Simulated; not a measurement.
# LaSb: a trial structure relaxed

The task: take a trial cell of LaSb to zero force and stress, then test the end with a random kick.

Computed with an electronic-structure code (DFT PBE, scalar-relativistic, plane waves, PAW, unless a step's input says otherwise).

## 1. The system as given

The structure is hexagonal, space group P-6m2 (No. 187). The conventional cell has a = 3.252 Å, b = 3.252 Å, c = 4.519 Å, α = 90.00°, β = 90.00°, γ = 120.00°. La (site symmetry -6m2) is surrounded by 6 Sb at 2.94 Å and 6 La at 3.25 Å. Sb (site symmetry -6m2) has 6 La at 2.94 Å and 6 Sb at 3.25 Å in its first shell of neighbours.

Structure file:

```
La Sb
1.0
     3.25189    0.00000    0.00000
    -1.62595    2.81622    0.00000
     0.00000    0.00000    4.51918
La Sb
1 1
Direct
  0.66667 0.33333 0.00000
  0.00000 0.00000 0.50000
```

The cell is invented: random cell by space group and Wyckoff sites (P-6m2, No. 187). Lengths come from tabulated atomic sizes and are only a guess.

## 2. A first look at the guess

Input file input.yaml:

```yaml
crystal:
  lattice:
    - [3.25189151, 0.0, 0.0]
    - [-1.62594576, 2.81622066, 0.0]
    - [0.0, 0.0, 4.51918435]
  atoms:
    - { symbol: La, position: [0.66666667, 0.33333333, 0.0] }
    - { symbol: Sb, position: [0.0, 0.0, 0.5] }
basis:
  ecutwfc: 420
kpoints:
  mp_grid: { grid: [6, 6, 4] }
hamiltonian:
  xc: pbe
scf:
  occupations: { method: gaussian, width: 0.1 }
  lower_state_search: "off"
output:
  forces: true
  stress: true
  eigenvalues: true
```

Run with:

```
dft run input.yaml --threads 1 --pin off --max-ram 2560MiB --backend cpu --events-out ev --progress --plain --runs-dir out
```

The session goes on with these runs: a loose first relaxation; final relaxation; kick test: the unmoved cell on a coarse mesh; kicked and relaxed without symmetry.

Before running it: what results should come out? Wanted: conventional cell; volume; energy over the elements; gap on the mesh.

As calculated:

```
                              quantity                                                                       value
symmetry at the end (tolerance 0.05 Å)                                                 space group P-6m2 (No. 187)
                     conventional cell  a = 4.487 Å, b = 4.487 Å, c = 4.116 Å, α = 90.00°, β = 90.00°, γ = 120.00°
                                volume                                                               35.88 Å³/atom
              energy over the elements                                                               -1.06 eV/atom
                       gap on the mesh                                                                none (metal)
```

In words: The space group P-6m2 (No. 187) is kept, and the volume per atom grows by 73.4 % from the first guess. It lies below the elements, which doesn't yet make it stable: competing phases were not computed in this session. No finished test with a distortion of lower symmetry is shown, so the end may be a saddle point. The runs treat La, Sb without spin-orbit coupling.

Time and hardware: 5 of the runs behind this (inputs of 2 to 8 atoms; 1 unconverged or failed) lasted 3 s to 6.2 min of wall time each (median 62 s), on one thread of Arm Neoverse N1. Among them: PBE single point (2 runs, 2 to 8 atoms), 3 to 40 s each; PBE cell relaxation (2 runs, 2 atoms), 62 s to 2.8 min each. Each time covers all that its run computed. The hosts were shared with other jobs. The program was a development build.
